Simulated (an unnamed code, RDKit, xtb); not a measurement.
# C4H10FNSi: which of the isomers drawn lies lowest?, part 2 of 2

Which of a sample of isomers of C4H10FNSi is the most stable in the gas at 298.15 K, and what are its properties? The sample is small against all isomers, and the most stable one of this formula need not be in it.

xtb, the unnamed code and PySCF; isolated molecules. The steps go on from the part before.

## 9. Energies at the top level

Each finalist gets a single point at CCSD(T)/def2-SVP + MP2/def2-TZVPP - MP2/def2-SVP.

c658a, CCSD(T)/def2-SVP:

input.yaml

```yaml
crystal:
  periodic: [false, false, false]
  atoms:
    - symbol: C
      position_ang: [-0.379626, -0.039705, 1.152618]
    - symbol: C
      position_ang: [0.903307, -0.860323, 1.420995]
    - symbol: C
      position_ang: [2.106640, -0.103690, 0.829790]
    - symbol: C
      position_ang: [1.786527, 0.271161, -0.636797]
    - symbol: F
      position_ang: [-0.262378, 2.302411, -0.516645]
    - symbol: N
      position_ang: [-0.965200, -0.066945, -1.806245]
    - symbol: Si
      position_ang: [-0.047462, 0.672606, -0.553750]
    - symbol: H
      position_ang: [-0.678759, 0.052786, -2.774113]
    - symbol: H
      position_ang: [-1.979818, -0.074306, -1.746521]
    - symbol: H
      position_ang: [-1.295375, -0.644884, 1.244892]
    - symbol: H
      position_ang: [-0.462069, 0.789690, 1.878207]
    - symbol: H
      position_ang: [1.047133, -1.066965, 2.495423]
    - symbol: H
      position_ang: [0.819384, -1.842754, 0.920039]
    - symbol: H
      position_ang: [3.034867, -0.694110, 0.915177]
    - symbol: H
      position_ang: [2.267877, 0.820846, 1.414969]
    - symbol: H
      position_ang: [1.944724, -0.602120, -1.294684]
    - symbol: H
      position_ang: [2.423500, 1.087028, -1.013562]
basis:
  gaussian:
    orbitals: def2-SVP
correlation:
  method: ccsd_t
  frozen_orbitals: {F: 1, "N": 1, C: 1, Si: 5, H: 0}
```

Started as:

```
dft run input.yaml --threads 2 --pin off --max-ram 5220MiB --events-out events.jsonl --progress --plain --runs-dir runs
```

What it wrote, shortened:

```text
Warning: RAYON_NUM_THREADS=2 ignored (pool sized by the plan → 2); use --threads N
Functional definition: HF
  name "HF"
[...]
1544 factors; integrals over basis functions are off by at most 1.5e-3 eV
[...]
mean field -16324.16410835 eV, -599.9019660661 hartree, gradient 7.1e-7 eV, S^2 0.000000; 0 other end points of the search recorded, 0 dependent functions left out
11 core orbitals not correlated: weight in the atoms' cores, before any rotation towards them, 1.000 or more for the frozen orbitals, at most 0.000 for the correlated occupied ones
reference -16324.16410835 eV, -599.9019660661 hartree; 21, 21 occupied and 120, 120 virtual orbitals, 1544 factors
second order -27.56916127 eV of doubles, -0.00000000 eV of singles
cycle   1  -28.59189677 eV  change    -1.0e0 eV  update   1.1e-1
[...]
cycle   8  -29.37749562 eV  change    3.8e-5 eV  update   3.7e-5
perturbative correction -0.82043328 eV, -0.0301503670 hartree
Total energy: -16354.36203726 eV, -601.0117194845 hartree
```

Run time: 48 s. Hardware: 2 threads of Intel Xeon at 2.70GHz, shared host; peak memory 1.5 GiB.

## 10. c658a at MP2/def2-TZVPP

input.yaml: that of step 9 with these lines changed.

```diff
@@ -39,5 +39,5 @@
   gaussian:
-    orbitals: def2-SVP
+    orbitals: def2-TZVPP
 correlation:
-  method: ccsd_t
+  method: mp2
   frozen_orbitals: {F: 1, "N": 1, C: 1, Si: 5, H: 0}
```

Started as:

```
dft run input.yaml --threads 2 --pin off --max-ram 5220MiB --events-out events.jsonl --progress --plain --runs-dir runs
```

What it wrote:

```text
Warning: RAYON_NUM_THREADS=2 ignored (pool sized by the plan → 2); use --threads N
[... 2 set-up lines as earlier in the session ...]
  exchange = exact_x
  correlation = 0
2163 factors; integrals over basis functions are off by at most 1.1e-3 eV
mean field evaluation 1: about -16330.5349 eV, gradient 5.2e1 eV
mean field evaluation 2: about -16330.8457 eV, gradient 5.3e1 eV
mean field evaluation 4: about -16336.9891 eV, gradient 4.7e0 eV
mean field evaluation 8: about -16337.0767 eV, gradient 2.7e-1 eV
mean field evaluation 16: about -16337.0770 eV, gradient 9.9e-7 eV
mean field -16337.07698212 eV, -600.3765054243 hartree, gradient 9.9e-7 eV, S^2 0.000000; 0 other end points of the search recorded, 0 dependent functions left out
11 core orbitals not correlated: weight in the atoms' cores, before any rotation towards them, 1.000 or more for the frozen orbitals, at most 0.000 for the correlated occupied ones
reference -16337.07698212 eV, -600.3765054243 hartree; 21, 21 occupied and 336, 336 virtual orbitals, 2163 factors
second order -34.56443064 eV of doubles, -0.00000000 eV of singles
Total energy: -16371.64141276 eV, -601.6467248219 hartree
```

Run time: 19 s. Hardware: 2 threads of Intel Xeon at 2.70GHz, shared host; peak memory 1.5 GiB.

## 11. c927b at CCSD(T)/def2-SVP

input.yaml

```yaml
crystal:
  periodic: [false, false, false]
  atoms:
    - {symbol: C, position_ang: [-0.935340, -0.665561, 0.419226]}
    - {symbol: C, position_ang: [0.430544, -1.336784, 0.292753]}
    - {symbol: C, position_ang: [1.371502, -0.220320, 0.748636]}
    - {symbol: C, position_ang: [0.753799, 1.036962, 0.121828]}
    - {symbol: F, position_ang: [-2.503732, 2.683100, 0.786499]}
    - {symbol: N, position_ang: [-0.678247, 0.712211, -0.015699]}
    - {symbol: Si, position_ang: [-1.881739, 1.839847, -0.469123]}
    - {symbol: H, position_ang: [-3.023337, 1.101400, -1.071224]}
    - {symbol: H, position_ang: [-1.267502, 2.850453, -1.370873]}
    - {symbol: H, position_ang: [-1.711173, -1.140380, -0.205212]}
    - {symbol: H, position_ang: [-1.284093, -0.712891, 1.471975]}
    - {symbol: H, position_ang: [0.516078, -2.256211, 0.892108]}
    - {symbol: H, position_ang: [0.625181, -1.594628, -0.762806]}
    - {symbol: H, position_ang: [2.419010, -0.371384, 0.446259]}
    - {symbol: H, position_ang: [1.349117, -0.143508, 1.849259]}
    - {symbol: H, position_ang: [0.924417, 1.927962, 0.752070]}
    - {symbol: H, position_ang: [1.202712, 1.246727, -0.868312]}
basis:
  gaussian:
    orbitals: def2-SVP
correlation:
  method: ccsd_t
  frozen_orbitals: {F: 1, "N": 1, C: 1, Si: 5, H: 0}
magnetization:
  spin_polarized: false
```

Started as:

```
dft run input.yaml --threads 2 --pin off --max-ram 5220MiB --events-out events.jsonl --progress --plain --runs-dir runs
```

What it wrote, shortened:

```text
Warning: RAYON_NUM_THREADS=2 ignored (pool sized by the plan → 2); use --threads N
[... 2 set-up lines as earlier in the session ...]
[...]
1537 factors; integrals over basis functions are off by at most 1.4e-3 eV
[...]
mean field -16323.25320639 eV, -599.8684910365 hartree, gradient 1.7e-6 eV, S^2 0.000000; 0 other end points of the search recorded, 0 dependent functions left out
11 core orbitals not correlated: weight in the atoms' cores, before any rotation towards them, 1.000 or more for the frozen orbitals, at most 0.000 for the correlated occupied ones
reference -16323.25320639 eV, -599.8684910365 hartree; 21, 21 occupied and 120, 120 virtual orbitals, 1537 factors
second order -27.46346961 eV of doubles, -0.00000000 eV of singles
cycle   1  -28.49140520 eV  change    -1.0e0 eV  update   1.1e-1
[...]
cycle   9  -29.35290063 eV  change   -1.7e-5 eV  update   2.2e-5
perturbative correction -0.83005077 eV, -0.0305038031 hartree
Total energy: -16353.43615778 eV, -600.9776940414 hartree
```

It took 76 s on 2 threads of Intel Xeon at 2.70GHz, shared host; peak memory 1.5 GiB.

## 12. The ranking

Energies in kcal/mol from c658a; G adds the thermal terms to the CCSD(T)/def2-SVP + MP2/def2-TZVPP - MP2/def2-SVP energy. The columns left of the relaxed level are at the tight-binding geometries.

```
label            SMILES     spin  GFN2-xTB  HF/STO-3G  r2SCAN-D4/def2-SVP  r2SCAN-D4/def2-SVP, relaxed  HF/def2-SVP  MP2/def2-SVP  CCSD(T)/def2-SVP + MP2/def2-TZVPP - MP2/def2-SVP     G  share at equilibrium     T1
c658a    N[Si]1(F)CCCC1  singlet       0.0        0.0                 0.0                          0.0          0.0           0.0                                               0.0   0.0               100.0 %  0.010
c927b    F[SiH2]N1CCCC1  singlet     -21.9       21.5                30.2                         26.4         21.0          23.4                                              27.5  25.1               < 0.1 %  0.010
c086b  CN([SiH2]F)C1CC1  singlet       1.0       63.6                51.7                         48.0         44.4          45.6                                              50.9  46.4               < 0.1 %  0.010
```

Lowest found: c658a, `N[Si]1(F)CCCC1`, a singlet. Some bond lengths: C1–C2 1.546 Å, C2–C3 1.539 Å, C3–C4 1.547 Å, C1–Si7 1.879 Å, C4–Si7 1.879 Å, F5–Si7 1.644 Å, N6–Si7 1.720 Å, N6–H8 1.016 Å, N6–H9 1.016 Å, C1–H10 1.102 Å, C1–H11 1.105 Å, C2–H12 1.104 Å, C2–H13 1.106 Å, C3–H14 1.103 Å, C3–H15 1.106 Å, C4–H16 1.105 Å. Some angles: C1–C2–C3 108.7°, C2–C1–Si7 102.2°, C2–C3–C4 108.7°, C3–C4–Si7 102.2°, C1–Si7–C4 97.6°, C1–Si7–F5 109.4°, C1–Si7–N6 113.8°, C4–Si7–F5 109.9°, C4–Si7–N6 113.4°, F5–Si7–N6 111.9°.

```xyz
17

C    -0.3796   -0.0397    1.1526
C     0.9033   -0.8603    1.4210
C     2.1066   -0.1037    0.8298
C     1.7865    0.2712   -0.6368
F    -0.2624    2.3024   -0.5166
N    -0.9652   -0.0669   -1.8062
Si   -0.0475    0.6726   -0.5537
H    -0.6788    0.0528   -2.7741
H    -1.9798   -0.0743   -1.7465
H    -1.2954   -0.6449    1.2449
H    -0.4621    0.7897    1.8782
H     1.0471   -1.0670    2.4954
H     0.8194   -1.8428    0.9200
H     3.0349   -0.6941    0.9152
H     2.2679    0.8208    1.4150
H     1.9447   -0.6021   -1.2947
H     2.4235    1.0870   -1.0136
```

## 13. What came out

What follows sums up all 2 parts.

| quantity | value |
| --- | --- |
| lowest structure found | N[Si]1(F)CCCC1, singlet |
| next finalist | F[SiH2]N1CCCC1, singlet, 25.1 kcal/mol higher in G |
| share at equilibrium, among the finalists | 100.0 % |
| funnel | 41 starts, 38 minima at GFN2-xTB, 8 screening runs, 3 relaxed, 3 ranked |

In words: The lowest structure found is `N[Si]1(F)CCCC1`. Among the finalists first place is clear (25.1 kcal/mol); structures outside the list aren't covered. HF/STO-3G, r2SCAN-D4/def2-SVP, r2SCAN-D4/def2-SVP, relaxed, HF/def2-SVP and MP2/def2-SVP already put its bonding pattern lowest among the structures in one piece; GFN2-xTB favours the singlet F[SiH2]N1CCCC1 (c927c, not a finalist). 3 minima inside the window were never screened. The search is not exhaustive (a finite list of starts, one conformer a finalist), so a lower isomer can't be ruled out. Only 14 drawn patterns were tried, so whole families of isomers are missing, and the result ranks this sample alone.
